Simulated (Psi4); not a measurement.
# B2PLYP/cc-pVTZ (density fitting for correlation) run of CuCl (cuprous chloride)

Aim: the vertical singlet–triplet gap of CuCl (cuprous chloride) at B2PLYP/cc-pVTZ (density fitting for correlation), from 2 runs. 

The calculation is run with Psi4 1.11.

### 1 The structure to begin with

CuCl: 2 atoms, total charge 0, spin state singlet. SMILES: `[Cl][Cu]`. Geometry: relaxed at PBE0-D4/def2-TZVP.

Bond lengths: Cl1–Cu2 2.076 Å.

### 2 The energy at B2PLYP/cc-pVTZ (density fitting for correlation)

run.py

```python
import psi4

psi4.set_memory('1600 MB')
psi4.set_num_threads(1)
psi4.set_output_file('psi4.out', False)

m = psi4.geometry("""
0 1
Cl     1.69754098    -0.65233346     0.84357374
Cu    -1.64179406     0.53857195    -0.83601484
units au
symmetry c1
""")

options = {'basis': 'cc-pVTZ', 'puream': True, 'e_convergence': 1e-09, 'd_convergence': 1e-08, 'scf_type': 'pk', 'dft_radial_points': 99, 'dft_spherical_points': 590, 'num_frozen_docc': 10}
psi4.set_options(options)

result, w = psi4.energy("b2plyp", molecule=m, return_wfn=True)
print(f'total energy {result:.8f} hartree = {result * 27.211386:.5f} eV')
```

Command:

```sh
$ python run.py
```

psi4.out:

```text
[...]
  Running in c1 symmetry.
[...]
  Nuclear repulsion =  125.667077138529848
[...]
  Multiplicity = 1
[...]
  Nalpha       = 23
  Nbeta        = 23
[...]
    Number of basis functions: 102
[...]
   @RKS iter   1: -2097.17864734311888    1.71643e-01   4.35708e-02 ADIIS/DIIS
[...]
   @RKS iter  14: -2100.18982683127524   -2.72848e-12   3.76338e-09 DIIS
[...]
    Orbital Energies [Eh]
    ---------------------
    Doubly Occupied:
       1A   -325.447115     2A   -102.862173     3A    -39.658625
       4A    -34.693879     5A    -34.693879     6A    -34.692469
       7A     -9.850865     8A     -7.488836     9A     -7.486315
      10A     -7.486315    11A     -4.623593    12A     -3.044754
      13A     -3.040639    14A     -3.040639    15A     -0.857107
      16A     -0.427663    17A     -0.415413    18A     -0.415413
      19A     -0.399813    20A     -0.399812    21A     -0.333349
      22A     -0.317867    23A     -0.317867
[...]
  @RKS Final Energy: -2100.18982683127524
   => Energetics <=
    Nuclear Repulsion Energy =            125.6670771385298480
    One-Electron Energy =               -3175.4915281053972649
    Two-Electron Energy =                 995.1419318503219529
    DFT Exchange-Correlation Energy =     -45.5073077147298477
    Empirical Dispersion Energy =           0.0000000000000000
    VV10 Nonlocal Energy =                  0.0000000000000000
    Total Energy =                      -2100.1898268312752407
[...]
 Multipole Moments:
 ------------------------------------------------------------------------------------
     Multipole            Electronic (a.u.)      Nuclear  (a.u.)        Total (a.u.)
 ------------------------------------------------------------------------------------
 L = 1.  Multiply by 2.5417464519 to convert [e a0] to [Debye]
 Dipole X            :          0.0000000           -0.0000000            0.0000000
 Dipole Y            :          0.0000000            0.0000000            0.0000000
 Dipole Z            :         -4.4608507            2.2323122           -2.2285384
 Magnitude           :                                                    2.2285384
[...]
```

Standard output:

```text
total energy -2100.53861395 hartree = -57158.56703 eV
```

Wall time 66 s (1 thread of AMD EPYC 9R45 (Zen 5), shared host); peak memory 1.7 GiB.

### 3 The triplet, same level

clcu.xyz

```xyz
2
ClCu
Cl     0.898300    -0.345200     0.446400
Cu    -0.868800     0.285000    -0.442400
```

run_ase.py

```python
import numpy as np
from ase.calculators.psi4 import Psi4
from ase.io import read

mol = read('clcu.xyz')
calc = Psi4(atoms=mol, method='b2plyp', basis='cc-pVTZ', memory='1600MB', num_threads=1, charge=0, multiplicity=3, label='calc', reference='uks')
calc.psi4.set_options({'puream': True, 'e_convergence': 1e-09, 'd_convergence': 1e-08, 'scf_type': 'pk', 'dft_radial_points': 99, 'dft_spherical_points': 590, 'num_frozen_docc': 10, 'maxiter': 200})
mol.calc = calc

print(f'energy: {mol.get_potential_energy():.6f} eV')
```

Command:

```sh
$ python run_ase.py
```

calc.dat:

```text
[...]
  Running in c1 symmetry.
[...]
  Nuclear repulsion =  125.667077291083601
[...]
  Multiplicity = 3
[...]
  Nalpha       = 24
  Nbeta        = 22
[...]
    Number of basis functions: 102
[...]
   @UKS iter   1: -2096.66676430531652    6.83525e-01   4.46355e-02 DIIS/ADIIS
[...]
   @UKS iter  17: -2100.11883910979213   -1.81899e-12   1.64953e-09 DIIS
[...]
   @S^2 Observed:                2.003560500E+00
[...]
    Orbital Energies [Eh]
    ---------------------
    Alpha Occupied:
       1A   -325.654600     2A   -102.904153     3A    -39.903245
       4A    -34.947090     5A    -34.945511     6A    -34.906734
       7A     -9.894065     8A     -7.532582     9A     -7.530848
      10A     -7.528729    11A     -4.874773    12A     -3.315128
      13A     -3.313049    14A     -3.237223    15A     -0.915201
      16A     -0.688380    17A     -0.640344    18A     -0.610129
      19A     -0.609176    20A     -0.599541    21A     -0.429708
      22A     -0.378039    23A     -0.371059    24A     -0.256251
    Alpha Virtual:
      25A     -0.002407    26A      0.003764    27A      0.058914
[...]
  @UKS Final Energy: -2100.11883910979213
   => Energetics <=
    Nuclear Repulsion Energy =            125.6670772910836007
    One-Electron Energy =               -3169.0308691266482128
    Two-Electron Energy =                 988.6471332838374337
    DFT Exchange-Correlation Energy =     -45.4021805580648135
    Empirical Dispersion Energy =           0.0000000000000000
    VV10 Nonlocal Energy =                  0.0000000000000000
    Total Energy =                      -2100.1188391097921340
[...]
 Multipole Moments:
 ------------------------------------------------------------------------------------
     Multipole            Electronic (a.u.)      Nuclear  (a.u.)        Total (a.u.)
 ------------------------------------------------------------------------------------
 L = 1.  Multiply by 2.5417464519 to convert [e a0] to [Debye]
 Dipole X            :         -2.6364249            1.9001572           -0.7362677
 Dipole Y            :          0.9402269           -0.6776521            0.2625748
 Dipole Z            :         -1.3260452            0.9557239           -0.3703213
 Magnitude           :                                                    0.8649702
[...]
```

The script printed:

```text
energy: -57155.495638 eV
```

It took 69 s on 1 thread of AMD EPYC 9R45 (Zen 5), shared host; peak memory 1.8 GiB.

### 4 Outcome

Level: B2PLYP/cc-pVTZ (density fitting for correlation), 10 core orbitals frozen.

```
                                                         quantity           value
                                            singlet: total energy  -2100.53861 Eh
                       singlet: HOMO energy (SCF part's orbitals)        -8.65 eV
                       singlet: LUMO energy (SCF part's orbitals)        -1.95 eV
                     singlet: HOMO–LUMO gap (SCF part's orbitals)         6.70 eV
                                            triplet: total energy  -2100.42574 Eh
triplet: HOMO energy (SCF part's orbitals) (highest over α and β)        -6.97 eV
 triplet: LUMO energy (SCF part's orbitals) (lowest over α and β)        -2.41 eV
                                                    triplet: ⟨S²⟩           2.004
                 vertical energy of the triplet above the singlet        3.071 eV
```

At this shape the triplet lies 3.07 eV (71 kcal/mol) above the singlet.
